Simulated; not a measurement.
# C9H17N: relaxing the atoms and harmonic vibrations

The task, for C9H17N: 3 runs in a chain (relaxing the atoms and harmonic vibrations).

Computed with an electronic-structure code (DFT PBE+D3(BJ), Gaussian basis def2-SVP, and further levels as typed in the inputs, unless a step's input says otherwise).

## Step 1: Starting point

Bond lengths (14 of 28 bonds, heavy atoms first): C1–C2 1.523 Å, C2–C3 1.535 Å, C3–C4 1.529 Å, C4–C5 1.537 Å, C5–C6 1.524 Å, C6–C7 1.524 Å, C7–C8 1.526 Å, C4–C9 1.528 Å, C8–C9 1.529 Å, C2–N10 1.475 Å, C9–N10 1.472 Å, C1–H11 1.095 Å, C1–H12 1.096 Å, C1–H13 1.095 Å. Angles (14 of 57 angles, heavy atoms first): C1–C2–C3 112.8°, C1–C2–N10 111.3°, C3–C2–N10 106.4°, C2–C3–C4 105.1°, C3–C4–C5 111.0°, C3–C4–C9 102.4°, C5–C4–C9 113.7°, C4–C5–C6 111.9°, C5–C6–C7 111.0°, C6–C7–C8 111.2°, C7–C8–C9 114.0°, C4–C9–C8 113.9°, C4–C9–N10 103.1°, C8–C9–N10 113.7°.

As a file:

```xyz
27

C     2.8129    0.3532    0.9453
C     2.0162   -0.2816   -0.1871
C     1.3418    0.7573   -1.0933
C    -0.1488    0.4205   -1.0431
C    -0.8811    1.3111   -0.0261
C    -2.2600    0.7633    0.3208
C    -2.1644   -0.6636    0.8484
C    -1.4840   -1.5817   -0.1628
C    -0.1377   -1.0608   -0.6665
N     0.9389   -1.1439    0.3331
H     3.6180    0.9781    0.5445
H     2.1818    0.9851    1.5798
H     3.2688   -0.4145    1.5800
H     2.6965   -0.8971   -0.7884
H     1.7066    0.6270   -2.1199
H     1.5467    1.7925   -0.8001
H    -0.6091    0.5619   -2.0286
H    -0.2969    1.4098    0.8975
H    -0.9809    2.3238   -0.4349
H    -2.7312    1.4037    1.0749
H    -2.9021    0.7882   -0.5681
H    -3.1697   -1.0422    1.0660
H    -1.6124   -0.6727    1.7956
H    -1.3652   -2.5821    0.2709
H    -2.1520   -1.6984   -1.0263
H     0.1616   -1.6654   -1.5334
H     0.6057   -0.7717    1.2220
```

## Step 2: Relaxing the atoms: C9H17N

input.yaml

```yaml
relax:
  f_tol: 0.01
  max_steps: 200
crystal:
  periodic: [false, false, false]
  atoms:
    - { symbol: C, position_ang: [2.812919, 0.353163, 0.945348] }
    - { symbol: C, position_ang: [2.016192, -0.281594, -0.187095] }
    - { symbol: C, position_ang: [1.341759, 0.757308, -1.093306] }
    - { symbol: C, position_ang: [-0.148764, 0.420536, -1.043075] }
    - { symbol: C, position_ang: [-0.881081, 1.311099, -0.026114] }
    - { symbol: C, position_ang: [-2.25997, 0.763337, 0.320762] }
    - { symbol: C, position_ang: [-2.164429, -0.663604, 0.848372] }
    - { symbol: C, position_ang: [-1.48398, -1.581704, -0.162818] }
    - { symbol: C, position_ang: [-0.137735, -1.060788, -0.666545] }
    - { symbol: "N", position_ang: [0.938884, -1.14385, 0.333117] }
    - { symbol: H, position_ang: [3.617979, 0.978143, 0.544498] }
    - { symbol: H, position_ang: [2.181782, 0.98513, 1.579829] }
    - { symbol: H, position_ang: [3.268754, -0.414487, 1.58001] }
    - { symbol: H, position_ang: [2.696513, -0.897093, -0.78844] }
    - { symbol: H, position_ang: [1.706555, 0.627018, -2.119922] }
    - { symbol: H, position_ang: [1.546729, 1.792532, -0.800125] }
    - { symbol: H, position_ang: [-0.609056, 0.561855, -2.028571] }
    - { symbol: H, position_ang: [-0.296873, 1.409758, 0.897472] }
    - { symbol: H, position_ang: [-0.980886, 2.323845, -0.434936] }
    - { symbol: H, position_ang: [-2.731199, 1.403652, 1.074913] }
    - { symbol: H, position_ang: [-2.902068, 0.788155, -0.568067] }
    - { symbol: H, position_ang: [-3.169727, -1.042169, 1.065959] }
    - { symbol: H, position_ang: [-1.612359, -0.672668, 1.795582] }
    - { symbol: H, position_ang: [-1.365216, -2.582077, 0.270856] }
    - { symbol: H, position_ang: [-2.152044, -1.698357, -1.02633] }
    - { symbol: H, position_ang: [0.161633, -1.665418, -1.533381] }
    - { symbol: H, position_ang: [0.605689, -0.771723, 1.222009] }
basis:
  gaussian: { orbitals: def2-SVP }
hamiltonian:
  xc: pbe
  dispersion: d3bj
```

Started as:

```console
> dft run input.yaml --threads 2 --pin off --max-ram 6144MiB --backend cpu --events-out ev --progress --plain --runs-dir out
```

What it wrote:

```text
Warning: RAYON_NUM_THREADS=2 ignored (pool sized by the plan → 2); use --threads N
The last accepted step is kept in <dir> (removed where the run ends without a failure and the disk answers)
Engine: dft, aarch64-unknown-linux-gnu
Functional definition: PBE
  parameter kappa = 0.804
  parameter beta = 0.06672455060314922
  exchange = pbe_x(kappa = kappa, mu = beta*pi^2/3)
  correlation = pbe_c(beta = beta)
2580 factors; their error is unknown
mean field evaluation 1: about -11054.5393 eV, gradient 9.4e1 eV
mean field evaluation 2: about -11012.6176 eV, gradient 1.6e2 eV
mean field evaluation 4: about -11077.6002 eV, gradient 9.8e0 eV
mean field evaluation 8: about -11077.8088 eV, gradient 3.0e-1 eV
mean field evaluation 16: about -11077.6614 eV, gradient 4.6e-3 eV
mean field -11077.66143859 eV, -407.0965491597 hartree, gradient 1.9e-5 eV, S^2 0.000000; 0 other end points of the search recorded, 0 dependent functions left out
the calculation of the forces begins
reference -11077.66147974 eV, -407.0965506720 hartree; 39, 39 occupied and 186, 186 virtual orbitals, 2580 factors
relax step   1: F+E_penalty+E_count = -11078.46273114 eV  Δ(F+E_penalty+E_count) = +0.000e0 eV  max|allowed force component| = 1.070e0 eV/Å  Δτ_max = 0.0000 Å  (31 SCF iters, accepted)
these checks for a lower state are left out or cut short: starts, cluster_reference, orbital_swaps, neighbouring_geometries, increment
2580 factors; their error is unknown
mean field -11077.79559173 eV, -407.1014791966 hartree, gradient 1.2e-5 eV, S^2 0.000000; 0 other end points of the search recorded, 0 dependent functions left out
the calculation of the forces begins
reference -11077.79563319 eV, -407.1014807202 hartree; 39, 39 occupied and 186, 186 virtual orbitals, 2580 factors
relax step   2: F+E_penalty+E_count = -11078.58973889 eV  Δ(F+E_penalty+E_count) = -1.270e-1 eV  max|allowed force component| = 3.180e-1 eV/Å  Δτ_max = 0.0576 Å  (30 SCF iters, accepted)
these checks for a lower state are left out or cut short: starts, cluster_reference, orbital_swaps, neighbouring_geometries, increment
2580 factors; their error is unknown
mean field evaluation 32: about -11077.8110 eV, gradient 5.4e-4 eV
mean field -11077.81099494 eV, -407.1020452541 hartree, gradient 1.1e-5 eV, S^2 0.000000; 0 other end points of the search recorded, 0 dependent functions left out
the calculation of the forces begins
reference -11077.81103652 eV, -407.1020467822 hartree; 39, 39 occupied and 186, 186 virtual orbitals, 2580 factors
relax step   3: F+E_penalty+E_count = -11078.60404930 eV  Δ(F+E_penalty+E_count) = -1.431e-2 eV  max|allowed force component| = 1.027e-1 eV/Å  Δτ_max = 0.0271 Å  (32 SCF iters, accepted)
these checks for a lower state are left out or cut short: starts, cluster_reference, orbital_swaps, neighbouring_geometries, increment
2580 factors; their error is unknown
mean field -11077.81198256 eV, -407.1020815484 hartree, gradient 1.1e-5 eV, S^2 0.000000; 0 other end points of the search recorded, 0 dependent functions left out
the calculation of the forces begins
reference -11077.81202415 eV, -407.1020830767 hartree; 39, 39 occupied and 186, 186 virtual orbitals, 2580 factors
relax step   4: F+E_penalty+E_count = -11078.60515542 eV  Δ(F+E_penalty+E_count) = -1.106e-3 eV  max|allowed force component| = 3.546e-2 eV/Å  Δτ_max = 0.0114 Å  (31 SCF iters, accepted)
these checks for a lower state are left out or cut short: starts, cluster_reference, orbital_swaps, neighbouring_geometries, increment
2580 factors; their error is unknown
mean field -11077.81237317 eV, -407.1020959030 hartree, gradient 1.1e-5 eV, S^2 0.000000; 0 other end points of the search recorded, 0 dependent functions left out
the calculation of the forces begins
reference -11077.81241477 eV, -407.1020974320 hartree; 39, 39 occupied and 186, 186 virtual orbitals, 2580 factors
relax step   5: F+E_penalty+E_count = -11078.60556661 eV  Δ(F+E_penalty+E_count) = -4.112e-4 eV  max|allowed force component| = 1.549e-2 eV/Å  Δτ_max = 0.0149 Å  (31 SCF iters, accepted)
these checks for a lower state are left out or cut short: starts, cluster_reference, orbital_swaps, neighbouring_geometries, increment
2580 factors; their error is unknown
mean field -11077.81351813 eV, -407.1021379796 hartree, gradient 1.1e-5 eV, S^2 0.000000; 0 other end points of the search recorded, 0 dependent functions left out
the calculation of the forces begins
reference -11077.81355978 eV, -407.1021395103 hartree; 39, 39 occupied and 186, 186 virtual orbitals, 2580 factors
relax step   6: F+E_penalty+E_count = -11078.60595715 eV  Δ(F+E_penalty+E_count) = -3.905e-4 eV  max|allowed force component| = 2.065e-2 eV/Å  Δτ_max = 0.0359 Å  (30 SCF iters, accepted)
these checks for a lower state are left out or cut short: starts, cluster_reference, orbital_swaps, neighbouring_geometries, increment
2580 factors; their error is unknown
mean field -11077.81525472 eV, -407.1022017981 hartree, gradient 1.2e-5 eV, S^2 0.000000; 0 other end points of the search recorded, 0 dependent functions left out
the calculation of the forces begins
reference -11077.81529648 eV, -407.1022033326 hartree; 39, 39 occupied and 186, 186 virtual orbitals, 2580 factors
relax step   7: F+E_penalty+E_count = -11078.60646362 eV  Δ(F+E_penalty+E_count) = -5.065e-4 eV  max|allowed force component| = 1.544e-2 eV/Å  Δτ_max = 0.0551 Å  (30 SCF iters, accepted)
these checks for a lower state are left out or cut short: starts, cluster_reference, orbital_swaps, neighbouring_geometries, increment
2580 factors; their error is unknown
mean field evaluation 64: about -11077.9677 eV, gradient 1.1e0 eV
mean field -11077.81588540 eV, -407.1022249752 hartree, gradient 1.1e-5 eV, S^2 0.000000; 0 other end points of the search recorded, 0 dependent functions left out
the calculation of the forces begins
reference -11077.81592720 eV, -407.1022265111 hartree; 39, 39 occupied and 186, 186 virtual orbitals, 2580 factors
relax step   8: F+E_penalty+E_count = -11078.60663219 eV  Δ(F+E_penalty+E_count) = -1.686e-4 eV  max|allowed force component| = 1.265e-2 eV/Å  Δτ_max = 0.0209 Å  (31 SCF iters, accepted)
these checks for a lower state are left out or cut short: starts, cluster_reference, orbital_swaps, neighbouring_geometries, increment
2580 factors; their error is unknown
mean field -11077.81594681 eV, -407.1022272318 hartree, gradient 1.1e-5 eV, S^2 0.000000; 0 other end points of the search recorded, 0 dependent functions left out
the calculation of the forces begins
reference -11077.81598861 eV, -407.1022287679 hartree; 39, 39 occupied and 186, 186 virtual orbitals, 2580 factors
relax step   9: F+E_penalty+E_count = -11078.60665157 eV  Δ(F+E_penalty+E_count) = -1.938e-5 eV  max|allowed force component| = 1.074e-2 eV/Å  Δτ_max = 0.0052 Å  (32 SCF iters, accepted)
these checks for a lower state are left out or cut short: starts, cluster_reference, orbital_swaps, neighbouring_geometries, increment
2580 factors; their error is unknown
mean field -11077.81588197 eV, -407.1022248490 hartree, gradient 1.1e-5 eV, S^2 0.000000; 0 other end points of the search recorded, 0 dependent functions left out
the calculation of the forces begins
reference -11077.81592376 eV, -407.1022263848 hartree; 39, 39 occupied and 186, 186 virtual orbitals, 2580 factors
relax step  10: F+E_penalty+E_count = -11078.60666835 eV  Δ(F+E_penalty+E_count) = -1.679e-5 eV  max|allowed force component| = 2.841e-3 eV/Å  Δτ_max = 0.0031 Å  (32 SCF iters, accepted)
2580 factors; their error is unknown
mean field evaluation 96: about -11077.9529 eV, gradient 2.9e0 eV
mean field -11077.81588197 eV, -407.1022248490 hartree, gradient 1.1e-5 eV, S^2 0.000000; 1 other end points of the search recorded, 0 dependent functions left out
the calculation of the forces begins
reference -11077.81592376 eV, -407.1022263848 hartree; 39, 39 occupied and 186, 186 virtual orbitals, 2580 factors
Total energy: -11078.60671015 eV, -407.1312872486 hartree
Atom 0 at     2.897159     0.295923     0.934187 Å, force     0.000677    -0.000108    -0.001335 eV/Å
Atom 1 at     2.019295    -0.275208    -0.172622 Å, force     0.001071     0.001558     0.002841 eV/Å
Atom 2 at     1.340422     0.802160    -1.096360 Å, force     0.000683    -0.001123    -0.000449 eV/Å
Atom 3 at    -0.163382     0.454888    -1.063056 Å, force     0.001134     0.000523     0.000230 eV/Å
Atom 4 at    -0.934948     1.322346    -0.049999 Å, force    -0.001279    -0.000516    -0.000580 eV/Å
Atom 5 at    -2.318052     0.755348     0.284575 Å, force     0.001034    -0.000276     0.000785 eV/Å
Atom 6 at    -2.195879    -0.662897     0.855312 Å, force    -0.000445    -0.000145    -0.000243 eV/Å
Atom 7 at    -1.479569    -1.592146    -0.133785 Å, force    -0.001193    -0.000725    -0.000719 eV/Å
Atom 8 at    -0.138709    -1.040252    -0.625563 Å, force    -0.001571    -0.000740     0.001934 eV/Å
Atom 9 at     0.942607    -1.127614     0.363533 Å, force    -0.000795     0.000114    -0.001268 eV/Å
Atom 10 at     3.746221     0.871734     0.515516 Å, force     0.000453     0.000300    -0.000019 eV/Å
Atom 11 at     2.314954     0.983521     1.585281 Å, force    -0.000529     0.000450     0.000314 eV/Å
Atom 12 at     3.309704    -0.513845     1.569250 Å, force     0.000385    -0.000320     0.000358 eV/Å
Atom 13 at     2.653994    -0.924129    -0.818385 Å, force     0.000401     0.000968    -0.001816 eV/Å
Atom 14 at     1.748230     0.745176    -2.125458 Å, force     0.000827    -0.000118    -0.001129 eV/Å
Atom 15 at     1.527873     1.834503    -0.733168 Å, force     0.000794     0.000052     0.000548 eV/Å
Atom 16 at    -0.639222     0.564481    -2.061661 Å, force    -0.000221    -0.000050    -0.000063 eV/Å
Atom 17 at    -0.343886     1.394880     0.891488 Å, force    -0.000195    -0.000054     0.000238 eV/Å
Atom 18 at    -1.008649     2.361004    -0.436110 Å, force     0.000243     0.000080    -0.000195 eV/Å
Atom 19 at    -2.847025     1.420865     0.998654 Å, force    -0.000230    -0.000012     0.000225 eV/Å
Atom 20 at    -2.941668     0.726740    -0.637919 Å, force     0.000261    -0.000065    -0.000001 eV/Å
Atom 21 at    -3.195624    -1.076342     1.103881 Å, force     0.000122    -0.000198    -0.000007 eV/Å
Atom 22 at    -1.639068    -0.621247     1.819208 Å, force     0.000052     0.000312     0.000373 eV/Å
Atom 23 at    -1.314872    -2.596995     0.307912 Å, force    -0.000437    -0.000036     0.000186 eV/Å
Atom 24 at    -2.135569    -1.737935    -1.019250 Å, force    -0.000630    -0.000171    -0.000299 eV/Å
Atom 25 at     0.183795    -1.645312    -1.504869 Å, force     0.000335     0.000066    -0.000321 eV/Å
Atom 26 at     0.611870    -0.719645     1.249409 Å, force    -0.000946     0.000230     0.000411 eV/Å
Dipole moment:    -0.090878     0.192241    -0.003981 e Å
```

It took 1.8 min on 2 threads of Arm Neoverse V1, shared host; peak memory 0.4 GiB.

Relaxation path:

```
step  energy from step 1 (eV)  largest force component (eV/Å)
   1                   0.0000                          1.0704
   2                  -0.1270                          0.3180
   3                  -0.1413                          0.1027
   4                  -0.1424                          0.0355
   5                  -0.1428                          0.0155
   6                  -0.1432                          0.0206
   7                  -0.1437                          0.0154
   8                  -0.1439                          0.0126
   9                  -0.1439                          0.0107
  10                  -0.1439                          0.0028
```

Step 1 is the start.

Before: Bond lengths (14 of 28 bonds, heavy atoms first): C1–C2 1.523 Å, C2–C3 1.535 Å, C3–C4 1.529 Å, C4–C5 1.537 Å, C5–C6 1.524 Å, C6–C7 1.524 Å, C7–C8 1.526 Å, C4–C9 1.528 Å, C8–C9 1.529 Å, C2–N10 1.475 Å, C9–N10 1.472 Å, C1–H11 1.095 Å, C1–H12 1.096 Å, C1–H13 1.095 Å. Angles (14 of 57 angles, heavy atoms first): C1–C2–C3 112.8°, C1–C2–N10 111.3°, C3–C2–N10 106.4°, C2–C3–C4 105.1°, C3–C4–C5 111.0°, C3–C4–C9 102.4°, C5–C4–C9 113.7°, C4–C5–C6 111.9°, C5–C6–C7 111.0°, C6–C7–C8 111.2°, C7–C8–C9 114.0°, C4–C9–C8 113.9°, C4–C9–N10 103.1°, C8–C9–N10 113.7°.

After: Bond lengths (14 of 28 bonds, heavy atoms first): C1–C2 1.524 Å, C2–C3 1.573 Å, C3–C4 1.544 Å, C4–C5 1.541 Å, C5–C6 1.532 Å, C6–C7 1.534 Å, C7–C8 1.535 Å, C4–C9 1.558 Å, C8–C9 1.531 Å, C2–N10 1.474 Å, C9–N10 1.468 Å, C1–H11 1.108 Å, C1–H12 1.112 Å, C1–H13 1.109 Å. Angles (14 of 57 angles, heavy atoms first): C1–C2–C3 114.7°, C1–C2–N10 111.9°, C3–C2–N10 107.1°, C2–C3–C4 104.7°, C3–C4–C5 112.0°, C3–C4–C9 101.9°, C5–C4–C9 111.3°, C4–C5–C6 112.8°, C5–C6–C7 110.6°, C6–C7–C8 110.9°, C7–C8–C9 113.4°, C4–C9–C8 115.0°, C4–C9–N10 104.9°, C8–C9–N10 114.0°.

[end of part 1 of 2]
